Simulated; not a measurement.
# Pb⁺ in [Xe] 4f14 5d10 6s1.75 6p1 7p0.25: an all-electron calculation

Wanted: eigenvalues, radial structure and energy terms of the lead ion Pb+.

The numbers are computed with a radial shooting solver on a logarithmic mesh, Libxc functionals (Dirac Kohn-Sham, PBE, spin-unpolarised, spherical densities, finite nucleus; open shells fill j = l - 1/2 first), except any that are marked as measured or tabulated.

**1. The system**

* element: lead (Z = 82)
* charge: +1
* electrons: 81
* configuration: [Xe] 4f14 5d10 6s1.75 6p1 7p0.25
* nuclear rms radius: 5.5012 fm

In the logs a row gives level, spin channel, occupation and eigenvalue; Etot, Ekin, Encl (electron-nucleus), Eh (Hartree) and Exc are energies, all in hartree; err is the last residual, it the number of iterations.

**2. Self-consistent calculation**

Settings of this run:

```text
Z 82
configuration [Xe] 4f14 5d10 6s1.75 6p1 7p0.25 7s0 6d0
relativity Dirac
functional pbe,pbe
spin unpolarised
j_filling energy
nucleus finite rms 5.5012 fm
c 137.035999084
```

Output:

```text
1s1/2   1   2.0000       -3231.22637403
2s1/2   1   2.0000        -577.74704440
2p1/2   1   2.0000        -555.08999071
2p3/2   1   4.0000        -474.63592859
3s1/2   1   2.0000        -138.91875503
3p1/2   1   2.0000        -128.63547804
3p3/2   1   4.0000        -110.68530822
3d3/2   1   4.0000         -93.68903322
3d5/2   1   6.0000         -89.86866556
4s1/2   1   2.0000         -31.69735433
4p1/2   1   2.0000         -27.23542895
4p3/2   1   4.0000         -22.84175385
4d3/2   1   4.0000         -15.55110144
4d5/2   1   6.0000         -14.73093155
4f5/2   1   6.0000          -5.29439207
4f7/2   1   8.0000          -5.10950053
5s1/2   1   2.0000          -5.60052322
5p1/2   1   2.0000          -4.07725330
5p3/2   1   4.0000          -3.25660852
5d3/2   1   4.0000          -1.15563351
5d5/2   1   6.0000          -1.06018102
6s1/2   1   1.7500          -0.73870156
6p1/2   1   1.0000          -0.44207433
6p3/2   1   0.0000          -0.37141705
7p1/2   1   0.2500          -0.13014900
7p3/2   1   0.0000          -0.11973562
7s1/2   1   0.0000          -0.18411988
6d3/2   1   0.0000          -0.12981006
6d5/2   1   0.0000          -0.12717610
Etot -20922.28947787482
Ekin 24328.408242337864
Encl -52907.42271822669
Eh 8046.622110988936
Exc -389.8971129749301
err 1.093596922783098e-08
it 15
```

**3. Orbitals and density**

Radial moments (bohr):

```tsv
level	occupation	energy (eV)	<r>	outermost maximum (interpolated)	90 % within	nodes
1s1/2	2	-87926	0.01606	0.00985	0.0294	0
2s1/2	2	-15721.3	0.06692	0.0574	0.105	1
2p1/2	2	-15104.8	0.05488	0.0420	0.0918	0
2p3/2	4	-12915.5	0.06380	0.0497	0.104	0
3s1/2	2	-3780.2	0.1740	0.161	0.256	2
3p1/2	2	-3500.3	0.1644	0.150	0.248	1
3p3/2	4	-3011.9	0.1807	0.166	0.270	1
3d3/2	4	-2549.4	0.1570	0.129	0.244	0
3d5/2	6	-2445.5	0.1619	0.133	0.251	0
4s1/2	2	-862.53	0.3842	0.363	0.551	3
4p1/2	2	-741.11	0.3853	0.360	0.559	2
4p3/2	4	-621.56	0.4198	0.392	0.608	2
4d3/2	4	-423.17	0.4246	0.383	0.633	1
4d5/2	6	-400.85	0.4356	0.393	0.648	1
5s1/2	2	-152.40	0.8546	0.790	1.22	4
4f5/2	6	-144.07	0.4508	0.348	0.716	0
4f7/2	8	-139.04	0.4571	0.352	0.726	0
5p1/2	2	-110.95	0.9130	0.828	1.32	3
5p3/2	4	-88.617	1.005	0.905	1.45	3
5d3/2	4	-31.446	1.272	1.05	1.93	2
5d5/2	6	-28.849	1.320	1.09	2.00	2
6s1/2	1.75	-20.101	2.234	1.94	3.25	5
6p1/2	1	-12.029	2.735	2.30	4.06	4
6p3/2	0	-10.107	3.074	2.58	4.57	4
7s1/2	0	-5.010	5.951	5.30	8.56	6
7p1/2	0.25	-3.542	7.432	6.88	10.6	5
6d3/2	0	-3.532	5.899	4.82	8.97	3
6d5/2	0	-3.461	6.048	4.97	9.16	3
7p3/2	0	-3.258	7.982	7.40	11.4	5
```

Radial density 4πr²ρ:

```tsv
r (bohr)	4πr²ρ (e/bohr)
0.000723	7.891
0.00120	16.44
0.00198	32.48
0.00328	58.88
0.00538	92.43
0.00891	118.1
0.0148	114.8
0.0244	108.6
0.0404	146.1
0.0669	137.3
0.111	133.5
0.182	117.1
0.301	90.74
0.498	62.52
0.825	25.80
1.37	11.69
2.26	2.724
3.74	0.3435
6.15	0.05249
10.2	0.01819
```

Slater integrals of the outer shells (eV):

```tsv
integral	shells	value
F0	7p1/2, 7p1/2	3.290
F2	7p1/2, 7p1/2	1.803
F0	7p1/2, 6p1/2	4.156
F2	7p1/2, 6p1/2	1.013
G0	7p1/2, 6p1/2	0.225
G2	7p1/2, 6p1/2	0.303
F0	7p1/2, 6s1/2	4.241
G1	7p1/2, 6s1/2	0.393
F0	7p1/2, 5d5/2	4.389
F2	7p1/2, 5d5/2	0.527
```

X-ray form factor f at sin θ/λ (1/Å): 0.05: 79.86, 0.15: 73.60, 0.25: 65.58, 0.4: 54.80, 0.6: 44.05, 1: 30.24, 1.5: 20.06.

**4. Results**

```
                        quantity                   value
                    total energy     -20922.2895 hartree
exchange-correlation share of it                  1.86 %
                            −T/E                  1.1628
          highest occupied level        7p1/2, -3.542 eV
    most extended occupied level  7p1/2, <r> = 7.43 bohr
 radius at density 0.001 e/bohr³               4.10 bohr
    maxima of the radial density                       4
```

**Reading.** 7 principal shells are occupied and 4 maxima appear in the radial density; where shells overlap, one shows as a shoulder or not at all. −T/E is 1.163: with relativity the kinetic term as defined here no longer equals −E. This is not the tabulated ground configuration, so its levels and sizes aren't those of the ground state, and no measured value stands beside it.

Timing: the run behind this took 0.19 s on one thread (processor not recorded).
